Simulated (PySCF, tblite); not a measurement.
**C2H11Hf2NO6Si, a small molecule taken as a stand-in for a surface group (hafnia 2-ring): infrared bands, NMR shifts and electronic excitations**

Wanted: the infrared bands, NMR shifts and electronic excitations for `CN(C)[SiH2][O][Hf]1([OH])[O][Hf]([OH])([OH])[O]1`.

Computed with tblite 0.8.0 and PySCF 2.14.0; each step states its level. No surroundings beyond the atoms listed, unless a continuum is named. Atoms count from 0, parts from 1.

1 further run of the same task is left out (for a known fault of the program).

### 1 The system as given

23 atoms, charge 0, multiplicity 1; geometry: distance geometry start.

### 2 Geometry optimisation with GFN2-xTB

What the job is given:

```
{"job": {"kind": "relax", "xc": "GFN2-xTB", "basis": "xTB"}, "charge": 0, "multiplicity": 1}
O      1.816363     0.122873     3.196996
Hf     3.335063    -0.155245     1.737940
O      3.856956    -2.095968     1.493384
O      4.884423     1.208861     1.978634
O      1.912609     0.508830     0.325619
Hf     0.422575     0.751401     1.779880
O     -0.124401     2.710196     2.046621
O     -1.146381    -0.576650     1.558143
Si    -2.740482    -0.251019     0.880868
N     -2.621316    -0.071718    -0.927118
C     -2.372515    -1.272110    -1.668053
C     -1.935090     1.100184    -1.394585
H      4.747825    -2.446818     1.230251
H      4.821077     2.090580     2.321484
H     -0.013292     3.440194     1.406084
H     -3.209992     0.971951     1.446381
H     -3.602178    -1.306497     1.186087
H     -2.715231    -2.082431    -1.116432
H     -1.373439    -1.386348    -1.842333
H     -2.881408    -1.241669    -2.560787
H     -1.271482     1.457233    -0.674031
H     -2.632820     1.847894    -1.600760
H     -1.433870     0.862135    -2.289391
```

With the program's defaults for keys left out, this is: GFN2-xTB geometry optimisation, gas phase.

Launch:

```
$ OMP_NUM_THREADS=1 python cluster_run.py task.json out
```

One launch serves the whole session: the jobs run in the order shown.

Output:

```text
step      E/eV     max force
  0   -1146.95622    3.765
  1   -1147.74017    1.666
  2   -1148.03958    1.203
  3   -1148.19765    1.329
  4   -1148.46351    0.852
  5   -1148.53083    0.581
  6   -1148.61199    0.508
  7   -1148.63904    0.492
  8   -1148.70189    0.465
  9   -1148.72872    0.478
 10   -1148.76593    0.371
 11   -1148.78307    0.320
 12   -1148.80402    0.321
 13   -1148.82992    0.447
 14   -1148.86654    0.627
 15   -1148.90375    0.555
 16   -1148.93534    0.399
 17   -1148.95284    0.349
 18   -1148.96731    0.314
 19   -1148.98017    0.396
 20   -1148.99638    0.386
 21   -1149.01522    0.417
 22   -1149.03940    0.312
 23   -1149.04895    0.227
 24   -1149.05914    0.237
 25   -1149.06620    0.353
 26   -1149.07615    0.393
 27   -1149.09120    0.345
 28   -1149.10529    0.237
 29   -1149.11523    0.221
 30   -1149.12625    0.252
 31   -1149.13742    0.316
 32   -1149.14566    0.224
 33   -1149.15267    0.183
 34   -1149.15885    0.164
 35   -1149.16910    0.282
 36   -1149.17916    0.329
 37   -1149.19154    0.283
 38   -1149.20202    0.226
 39   -1149.21068    0.276
 40   -1149.21782    0.241
 41   -1149.22480    0.284
 42   -1149.23150    0.221
 43   -1149.23860    0.186
 44   -1149.24752    0.217
 45   -1149.25428    0.245
 46   -1149.26484    0.271
 47   -1149.27437    0.222
 48   -1149.28082    0.368
 49   -1149.28409    0.336
 50   -1149.29086    0.289
 51   -1149.29776    0.161
 52   -1149.31033    0.242
 53   -1149.32461    0.427
 54   -1149.33265    0.202
 55   -1149.34082    0.167
 56   -1149.35538    0.193
 57   -1149.36519    0.239
 58   -1149.37847    0.222
 59   -1149.39004    0.260
 60   -1149.40315    0.283
 61   -1149.41550    0.477
 62   -1149.43192    0.356
 63   -1149.44847    0.409
 64   -1149.45901    0.270
 65   -1149.47723    0.283
 66   -1149.49540    0.394
 67   -1149.51333    0.480
 68   -1149.53943    0.310
 69   -1149.55760    0.274
 70   -1149.57779    0.296
 71   -1149.58472    0.224
 72   -1149.59773    0.303
 73   -1149.61432    0.281
 74   -1149.62844    0.396
 75   -1149.64394    0.339
 76   -1149.65381    0.268
 77   -1149.66257    0.250
 78   -1149.67026    0.191
 79   -1149.67732    0.157
 80   -1149.68240    0.154
 81   -1149.68645    0.161
 82   -1149.69174    0.169
 83   -1149.69796    0.223
 84   -1149.70484    0.214
 85   -1149.71404    0.224
 86   -1149.72353    0.192
 87   -1149.73193    0.233
 88   -1149.73953    0.237
 89   -1149.74752    0.214
 90   -1149.75558    0.218
 91   -1149.76404    0.197
 92   -1149.77177    0.193
 93   -1149.77883    0.192
 94   -1149.78550    0.196
 95   -1149.79252    0.203
 96   -1149.79837    0.204
 97   -1149.80334    0.151
 98   -1149.80718    0.149
 99   -1149.81164    0.117
100   -1149.81562    0.131
101   -1149.81985    0.137
102   -1149.82367    0.149
103   -1149.82737    0.147
104   -1149.83033    0.139
105   -1149.83384    0.139
106   -1149.83688    0.162
107   -1149.84047    0.133
108   -1149.84379    0.102
109   -1149.84580    0.097
110   -1149.84798    0.095
111   -1149.85068    0.123
112   -1149.85370    0.143
113   -1149.85651    0.134
114   -1149.85868    0.093
115   -1149.86024    0.086
116   -1149.86149    0.119
117   -1149.86321    0.134
118   -1149.86565    0.125
119   -1149.86861    0.118
120   -1149.87164    0.140
121   -1149.87415    0.121
122   -1149.87568    0.078
123   -1149.87662    0.088
124   -1149.87762    0.080
125   -1149.87873    0.066
126   -1149.87990    0.071
127   -1149.88067    0.067
128   -1149.88186    0.072
129   -1149.88331    0.086
130   -1149.88555    0.112
131   -1149.88825    0.140
132   -1149.89083    0.111
133   -1149.89287    0.089
134   -1149.89435    0.073
135   -1149.89553    0.066
136   -1149.89661    0.060
137   -1149.89742    0.055
138   -1149.89796    0.056
139   -1149.89847    0.052
140   -1149.89904    0.047
141   -1149.89976    0.050
142   -1149.90033    0.062
143   -1149.90116    0.075
144   -1149.90209    0.070
145   -1149.90305    0.064
146   -1149.90381    0.064
147   -1149.90442    0.053
148   -1149.90501    0.061
149   -1149.90566    0.075
150   -1149.90632    0.066
151   -1149.90698    0.051
152   -1149.90766    0.065
153   -1149.90845    0.072
154   -1149.90925    0.079
155   -1149.90996    0.062
156   -1149.91061    0.059
157   -1149.91129    0.054
158   -1149.91201    0.071
159   -1149.91275    0.077
160   -1149.91343    0.069
161   -1149.91412    0.072
162   -1149.91478    0.059
163   -1149.91550    0.097
164   -1149.91622    0.058
165   -1149.91706    0.058
166   -1149.91765    0.059
167   -1149.91834    0.054
168   -1149.91893    0.051
169   -1149.91942    0.053
170   -1149.91975    0.044
171   -1149.91999    0.044
172   -1149.92019    0.039
173   -1149.92037    0.039
174   -1149.92054    0.028
175   -1149.92067    0.028
176   -1149.92082    0.028
177   -1149.92103    0.041
178   -1149.92131    0.044
179   -1149.92166    0.042
180   -1149.92202    0.040
181   -1149.92235    0.038
182   -1149.92261    0.041
183   -1149.92280    0.027
184   -1149.92294    0.033
185   -1149.92308    0.030
186   -1149.92320    0.029
187   -1149.92332    0.026
188   -1149.92341    0.023
189   -1149.92348    0.025
190   -1149.92353    0.022
191   -1149.92359    0.018
192   -1149.92366    0.017
193   -1149.92373    0.021
194   -1149.92380    0.022
195   -1149.92389    0.019
196   -1149.92398    0.022
197   -1149.92409    0.021
198   -1149.92419    0.019
199   -1149.92426    0.014
200   -1149.92432    0.016
201   -1149.92432    0.016
202   -1149.92563    0.046
203   -1149.92580    0.011
204   -1149.92585    0.014
205   -1149.92585    0.007
```

The steps of the relaxation:

| step | energy from step 0 (eV) | largest force (eV/Å) |
| --- | --- | --- |
| 0 | 0.0000 | 3.7649 |
| 8 | -1.7457 | 0.4643 |
| 16 | -1.9791 | 0.3986 |
| 24 | -2.1029 | 0.2367 |
| 32 | -2.1894 | 0.2244 |
| 40 | -2.2616 | 0.2410 |
| 48 | -2.3246 | 0.3673 |
| 56 | -2.3992 | 0.1935 |
| 64 | -2.5028 | 0.2705 |
| 72 | -2.6415 | 0.3030 |
| 80 | -2.7262 | 0.1539 |
| 88 | -2.7833 | 0.2370 |
| 96 | -2.8421 | 0.2040 |
| 104 | -2.8741 | 0.1390 |
| 112 | -2.8975 | 0.1425 |
| 120 | -2.9154 | 0.1403 |
| 128 | -2.9256 | 0.0730 |
| 136 | -2.9404 | 0.0602 |
| 144 | -2.9459 | 0.0704 |
| 152 | -2.9514 | 0.0648 |
| 160 | -2.9572 | 0.0692 |
| 168 | -2.9627 | 0.0512 |
| 176 | -2.9646 | 0.0275 |
| 184 | -2.9667 | 0.0329 |
| 192 | -2.9674 | 0.0171 |
| 200 | -2.9681 | 0.0160 |
| 205 | -2.9696 | 0.0068 |

Close pairs (by a distance rule), those that changed most:

| bond | before (Å) | after (Å) | change (Å) |
| --- | --- | --- | --- |
| Hf5–N9 | 4.156 | 2.216 | -1.940 |
| Hf5–C10 | 4.878 | 3.008 | -1.870 |
| Hf5–Si8 | 3.438 | 2.775 | -0.663 |
| Hf5–H14 | 2.749 | 2.280 | -0.469 |
| Hf1–H13 | 2.755 | 2.395 | -0.360 |
| Hf1–H12 | 2.740 | 2.417 | -0.323 |
| O0–Hf1 | 2.124 | 1.890 | -0.234 |
| Hf1–O4 | 2.112 | 1.913 | -0.199 |

Bonds that formed: Hf5–N9.

### 3 Infrared spectrum: GFN2-xTB

What the job is given:

```
{"job": {"kind": "ir", "xc": "GFN2-xTB", "basis": "xTB"}, "charge": 0, "multiplicity": 1}
O      1.551278     0.012081     2.246043
Hf     2.886833    -0.560509     1.037551
O      3.816474    -2.189421     1.243726
O      4.221217     0.742309     0.738809
O      1.495784    -0.401487    -0.265420
Hf     0.063740     0.143176     0.932894
O     -0.164705     2.012554     1.070825
O     -1.656765    -0.568979     1.773026
Si    -2.676332    -0.176200     0.632651
N     -1.433394    -0.026315    -0.691962
C     -1.171002    -1.265079    -1.421349
C     -1.427333     1.129363    -1.580475
H      4.770818    -2.067440     1.176863
H      3.808362     1.592145     0.534166
H      0.401486     2.210929     1.833105
H     -3.331799     1.130030     0.717956
H     -3.597530    -1.244509     0.240406
H     -1.173406    -2.104568    -0.715609
H     -0.188885    -1.216397    -1.907998
H     -1.938228    -1.444554    -2.187413
H     -0.458779     1.202678    -2.090768
H     -1.577926     2.029599    -0.979989
H     -2.219907     1.060595    -2.337038
```

Level: GFN2-xTB harmonic vibrations, gas phase.

Output:

```text
mode    cm-1     km/mol
  1      31.7      0.99
  2      33.4      1.28
  3      53.7      1.81
  4      62.3      3.00
  5      78.8      0.06
  6      86.0      4.34
  7      96.5     15.97
  8     107.9      1.53
  9     112.7      6.37
 10     131.0      8.57
 11     144.3      2.66
 12     159.7      3.73
 13     167.0      2.55
 14     199.2     94.92
 15     216.8      4.28
 16     229.4      1.26
 17     237.4      9.96
 18     268.4     34.39
 19     288.3      8.16
 20     312.7     89.31
 21     325.8      3.53
 22     335.6    274.77
 23     350.0     46.46
 24     352.7     67.56
 25     423.7     85.42
 26     429.4    148.81
 27     435.3     31.26
 28     441.2    233.15
 29     448.0     44.27
 30     463.1    162.74
 31     522.9    184.48
 32     540.3     20.90
 33     553.5    212.28
 34     561.3    208.36
 35     563.3    125.62
 36     581.0    105.37
 37     626.1    162.58
 38     722.7    198.63
 39     798.1    164.71
 40     980.8     99.92
 41    1042.0      4.86
 42    1057.1    276.96
 43    1072.2      3.41
 44    1132.3      4.12
 45    1172.8     36.65
 46    1234.8     16.07
 47    1394.9      3.46
 48    1413.3      1.21
 49    1452.4      1.49
 50    1463.0     15.83
 51    1463.6     11.78
 52    1473.6     16.15
 53    2240.3    385.73
 54    2269.1    128.73
 55    2885.0     52.99
 56    2893.5     50.99
 57    2915.8      3.75
 58    2919.4     12.08
 59    2921.5     26.54
 60    2978.1      5.84
 61    3472.5     18.57
 62    3516.8      5.73
 63    3556.2     18.53
```

The strongest bands and the atoms that carry them:

| cm⁻¹ | km/mol | atoms |
| --- | --- | --- |
| 336 | 274.8 | O0 38 %, H12 16 %, O4 16 % |
| 441 | 233.2 | O3 16 %, O6 15 %, O4 11 %, O7 10 % |
| 554 | 212.3 | H12 50 %, O2 40 % |
| 561 | 208.4 | H13 31 %, O3 28 % |
| 1057 | 277.0 | O7 62 %, Si8 33 % |
| 2240 | 385.7 | H15 49 %, H16 46 % |

### 4 Shielding tensors: PBE0/def2-SVP+pcSseg-1

Settings changed since step 3:

```diff
@@ -1,2 +1,2 @@
-{"job": {"kind": "ir", "xc": "GFN2-xTB", "basis": "xTB"}, "charge": 0, "multiplicity": 1}
+{"job": {"kind": "nmr", "xc": "PBE0", "basis": {"default": "pcSseg-1", "Hf": "def2-SVP"}}, "charge": 0, "multiplicity": 1}
 O      1.551278     0.012081     2.246043
```

Level: GIAO PBE0/pcSseg-1 Hf:def2-SVP NMR shielding, scalar relativity only through core potentials, gas phase.

Output:

```text
coarse grid: 97848 points
cycle   1  E = -973.0875611169  dE = -2.365e+01  |g| = 2.081e+00  |ddm| = 1.131e+01
cycle   2  E = -959.5003546220  dE =  1.359e+01  |g| = 6.048e+00  |ddm| = 3.267e+01
cycle   3  E = -973.6039251323  dE = -1.410e+01  |g| = 1.513e+00  |ddm| = 3.247e+01
cycle   4  E = -974.0472492392  dE = -4.433e-01  |g| = 4.927e-01  |ddm| = 1.455e+00
cycle   5  E = -974.0872390011  dE = -3.999e-02  |g| = 1.911e-01  |ddm| = 5.810e-01
cycle   6  E = -974.0944759322  dE = -7.237e-03  |g| = 5.764e-02  |ddm| = 2.245e-01
cycle   7  E = -974.0950711697  dE = -5.952e-04  |g| = 2.570e-02  |ddm| = 6.672e-02
cycle   8  E = -974.0951882566  dE = -1.171e-04  |g| = 7.232e-03  |ddm| = 2.061e-02
cycle   9  E = -974.0951960485  dE = -7.792e-06  |g| = 3.630e-03  |ddm| = 7.118e-03
cycle  10  E = -974.0951983499  dE = -2.301e-06  |g| = 1.023e-03  |ddm| = 2.777e-03
final grid: 202424 points
cycle  11  E = -974.0953035631  dE =  5.399e-08  |g| = 1.792e-03  |ddm| = 3.543e-03
cycle  12  E = -974.0953018491  dE =  1.714e-06  |g| = 3.547e-03  |ddm| = 3.443e-03
cycle  13  E = -974.0953041314  dE = -2.282e-06  |g| = 3.694e-04  |ddm| = 2.256e-03
cycle  14  E = -974.0953041571  dE = -2.572e-08  |g| = 5.057e-05  |ddm| = 2.755e-04
cycle  15  E = -974.0953041576  dE = -4.352e-10  |g| = 1.902e-05  |ddm| = 5.382e-05
converged SCF energy = -974.0953041576

GIAO shielding tensors (ppm)
atom      isotropic    diamagn.    paramagn.     s11        s22        s33       span
  0 O     -181.013     401.986    -582.999   -422.157    -97.893    -22.990    399.166
  1 Hf         nan         nan         nan        nan        nan        nan        nan
  2 O      130.783     390.064    -259.281    -65.103    145.737    311.715    376.818
  3 O      134.560     398.903    -264.343    -90.954    189.327    305.307    396.261
  4 O     -166.961     397.830    -564.791   -410.313    -75.384    -15.185    395.129
  5 Hf         nan         nan         nan        nan        nan        nan        nan
  6 O       98.903     395.232    -296.330    -67.858     85.227    279.340    347.198
  7 O      157.950     400.531    -242.581     44.317    137.389    292.143    247.826
  8 Si     373.892     883.346    -509.454    332.362    389.736    399.577     67.215
  9 N      224.027     335.760    -111.732    203.730    223.857    244.495     40.766
 10 C      144.664     247.810    -103.146    119.175    135.538    179.278     60.103
 11 C      146.322     246.879    -100.556    125.879    130.599    182.490     56.611
 12 H       26.783      29.928      -3.146     23.363     24.410     32.574      9.211
 13 H       26.451      34.141      -7.691     23.203     23.991     32.159      8.956
 14 H       26.218      32.802      -6.584     22.339     24.223     32.091      9.752
 15 H       26.490      30.547      -4.057     23.653     24.754     31.063      7.411
 16 H       26.678      29.940      -3.262     23.507     24.734     31.791      8.284
 17 H       28.838      31.505      -2.667     25.165     26.580     34.769      9.603
 18 H       28.421      30.950      -2.529     23.727     27.747     33.788     10.061
 19 H       29.070      29.754      -0.685     24.667     26.799     35.743     11.076
 20 H       28.948      31.286      -2.338     24.888     27.488     34.467      9.579
 21 H       28.173      31.153      -2.979     23.786     27.166     33.568      9.781
 22 H       29.213      29.206       0.007     24.859     26.697     36.084     11.225
```

Wall time 4.6 min (1 thread of Intel Xeon at 2.70GHz, shared host); peak memory 1.6 GiB.

The references, computed at this level on geometries of the same kind, shield at (ppm): 1H TMS 31.72, 13C TMS 186.9, 29Si TMS 349.2, 15N NH3 267.7, 17O H2O 336.1. Their shielding less the atom's gives the shift. The references are single molecules in the gas phase, so shifts against H2O, NH3, PH3, H3PO4 or CFCl3 are not on the usual liquid scales and can be off by tens of ppm.

| atoms | environment | σ (ppm) | δ (ppm) |
| --- | --- | --- | --- |
| C10 | carbon bonded to N, 3 H | 144.7 | 42.3 |
| C11 | carbon bonded to N, 3 H | 146.3 | 40.6 |
| H14 | hydrogen on an oxygen bonded to Hf | 26.22 | 5.50 |
| H13 | hydrogen on an oxygen bonded to Hf | 26.45 | 5.27 |
| H15 |  | 26.49 | 5.23 |
| H16 |  | 26.68 | 5.04 |
| H12 | hydrogen on an oxygen bonded to Hf | 26.78 | 4.93 |
| H21 | hydrogen on a carbon bonded to N | 28.17 | 3.54 |
| H18 | hydrogen on a carbon bonded to N | 28.42 | 3.30 |
| H17 | hydrogen on a carbon bonded to N | 28.84 | 2.88 |
| H20 | hydrogen on a carbon bonded to N | 28.95 | 2.77 |
| H19 | hydrogen on a carbon bonded to N | 29.07 | 2.65 |
| H22 | hydrogen on a carbon bonded to N | 29.21 | 2.50 |
| O0 | oxygen bonded to 2 Hf | -181.0 | 517.1 |
| O4 | oxygen bonded to 2 Hf | -167.0 | 503.0 |
| O6 | oxygen bonded to Hf, H | 98.9 | 237.2 |
| O2 | oxygen bonded to Hf, H | 130.8 | 205.3 |
| O3 | oxygen bonded to Hf, H | 134.6 | 201.5 |
| O7 | oxygen bonded to Hf, Si | 157.9 | 178.1 |
| Si8 |  | 373.9 | -24.7 |
| N9 | nitrogen bonded to 2 C, Hf, Si | 224.0 | 43.7 |

Atoms past Kr carry core potentials, so their printed shieldings have no meaning and are left out of the table.

Charges from the same density, by scheme (e):

| atoms | Mulliken | ESP fit |
| --- | --- | --- |
| O0 | -0.72 | -0.91 |
| Hf1 | 1.31 | 1.79 |
| O2 | -0.55 | -0.86 |
| O3 | -0.55 | -0.85 |
| O4 | -0.74 | -0.97 |
| Hf5 | 1.31 | 1.69 |
| O6 | -0.54 | -0.86 |
| O7 | -0.73 | -0.74 |
| Si8 | 0.91 | 0.82 |
| N9 | -1.00 | -0.12 |
| C10 | -0.10 | -0.44 |
| C11 | -0.10 | -0.62 |

Mayer bond orders: O0–Hf1 0.99, Hf1–O2 1.11, Hf1–O3 1.11, Hf1–O4 0.94, O4–Hf5 0.96, Hf5–O6 1.17, Hf5–O7 0.72, O7–Si8 1.15, Si8–N9 0.70, N9–C10 0.90, N9–C11 0.91, Hf5–O0 0.96, Hf1–Hf5 0.10, Hf5–N9 0.27.

With diffuse functions Mulliken charges and Mayer bond orders lose their meaning; the other schemes are steadier.

### 5 TDDFT and polarisability: wB97X-D/def2-SVP

Settings changed since step 4:

```diff
@@ -1,2 +1,2 @@
-{"job": {"kind": "nmr", "xc": "PBE0", "basis": {"default": "pcSseg-1", "Hf": "def2-SVP"}}, "charge": 0, "multiplicity": 1}
+{"job": {"kind": "uv", "xc": "wB97X-D", "basis": "def2-SVP", "nstates": 6, "ntriplets": 2, "ip": false}, "charge": 0, "multiplicity": 1}
 O      1.551278     0.012081     2.246043
```

Method: TDDFT wB97X-D/def2-SVP, vertical, gas phase, core orbitals frozen in the response.

Output:

```text
coarse grid: 97848 points
cycle   1  E = -973.4481584951  dE = -2.392e+01  |g| = 1.995e+00  |ddm| = 1.141e+01
cycle   2  E = -973.0873676931  dE =  3.608e-01  |g| = 2.459e+00  |ddm| = 4.120e+00
cycle   3  E = -974.2310764501  dE = -1.144e+00  |g| = 4.078e-01  |ddm| = 2.401e+00
cycle   4  E = -974.2595794769  dE = -2.850e-02  |g| = 1.609e-01  |ddm| = 4.693e-01
cycle   5  E = -974.2640462429  dE = -4.467e-03  |g| = 5.749e-02  |ddm| = 1.507e-01
cycle   6  E = -974.2647415990  dE = -6.954e-04  |g| = 8.267e-03  |ddm| = 5.709e-02
cycle   7  E = -974.2647672554  dE = -2.566e-05  |g| = 5.241e-03  |ddm| = 1.864e-02
cycle   8  E = -974.2647743077  dE = -7.052e-06  |g| = 1.860e-03  |ddm| = 7.510e-03
final grid: 202424 points
cycle   9  E = -974.2735591311  dE = -3.475e-04  |g| = 5.030e-03  |ddm| = 1.802e-01
cycle  10  E = -974.2735610171  dE = -1.886e-06  |g| = 4.780e-03  |ddm| = 1.470e-02
cycle  11  E = -974.2735649325  dE = -3.915e-06  |g| = 1.588e-03  |ddm| = 4.022e-03
cycle  12  E = -974.2735654238  dE = -4.913e-07  |g| = 4.052e-04  |ddm| = 1.754e-03
cycle  13  E = -974.2735654563  dE = -3.246e-08  |g| = 1.065e-04  |ddm| = 4.171e-04
cycle  14  E = -974.2735654600  dE = -3.683e-09  |g| = 3.668e-05  |ddm| = 1.801e-04
cycle  15  E = -974.2735654604  dE = -4.570e-10  |g| = 2.038e-05  |ddm| = 7.626e-05
converged SCF energy = -974.2735654604

Static polarisability (au): isotropic 121.287, principal 101.026 108.831 154.004

Singlet excitations
state   eV       nm        f      main configurations
  1   6.7917    182.6   0.00148   H->L 0.36, H-1->L 0.30, H->L+2 0.18
  2   7.0167    176.7   0.00514   H->L+2 0.49, H-1->L 0.26
  3   7.0852    175.0   0.00450   H-3->L 0.65, H-2->L 0.15
  4   7.1822    172.6   0.02987   H->L+1 0.47, H-1->L+1 0.12, H->L+3 0.10
  5   7.2030    172.1   0.00661   H-2->L 0.52, H->L+3 0.14
  6   7.2794    170.3   0.00819   H->L 0.21, H->L+3 0.17, H-1->L 0.16

Triplet excitations (Tamm-Dancoff, eV): 6.6252 6.7814
```

Wall time 5.1 min (1 thread of Intel Xeon at 2.70GHz, shared host); peak memory 1.5 GiB.

The orbitals next to the gap, with their largest atomic shares:

| orbital | eV | atoms |
| --- | --- | --- |
| HOMO−3 | -10.47 | O0 33 %, O2 17 %, O4 17 % |
| HOMO−2 | -10.44 | O4 26 %, O2 25 %, O7 12 % |
| HOMO−1 | -10.27 | O4 24 %, O0 21 %, O2 14 % |
| HOMO | -9.87 | N9 41 %, O0 16 %, Hf5 7 % |
| LUMO | 1.12 | Hf1 39 %, Hf5 37 % |
| LUMO+1 | 1.73 | Hf1 39 %, Hf5 37 %, Si8 10 % |
| LUMO+2 | 1.87 | Hf5 59 %, Hf1 21 % |

With each of the 6 states as a Gaussian band of 0.4 eV half-width at 1/e, the curve within the window shown has maxima at 173 nm (ε 2,200) L/(mol cm). Beyond the last state computed it falls off for lack of states. The curve at chosen wavelengths:

| nm | ε (L/mol/cm) |
| --- | --- |
| 164 | 820 |
| 165 | 1010 |
| 167 | 1411 |
| 168 | 1605 |
| 170 | 1933 |
| 171 | 2049 |
| 173 | 2159 |
| 174 | 2149 |
| 176 | 2012 |
| 177 | 1894 |
| 178 | 1754 |
| 180 | 1433 |
| 181 | 1266 |
| 183 | 948 |
| 184 | 805 |
| 186 | 559 |
| 187 | 459 |
| 188 | 373 |
| 190 | 239 |
| 191 | 189 |
| 193 | 115 |
| 194 | 89 |
| 196 | 52 |
| 197 | 40 |
| 199 | 22 |
| 200 | 17 |

Further results of this job:

| property | computed |
| --- | --- |
| dipole moment (D) | 3.82 |
| polarisability (Å³) | 17.97 |
| HOMO–LUMO gap (eV) | 10.99 |
| −ε(HOMO) (eV) | 9.87 |

[end of part 1 of 2]
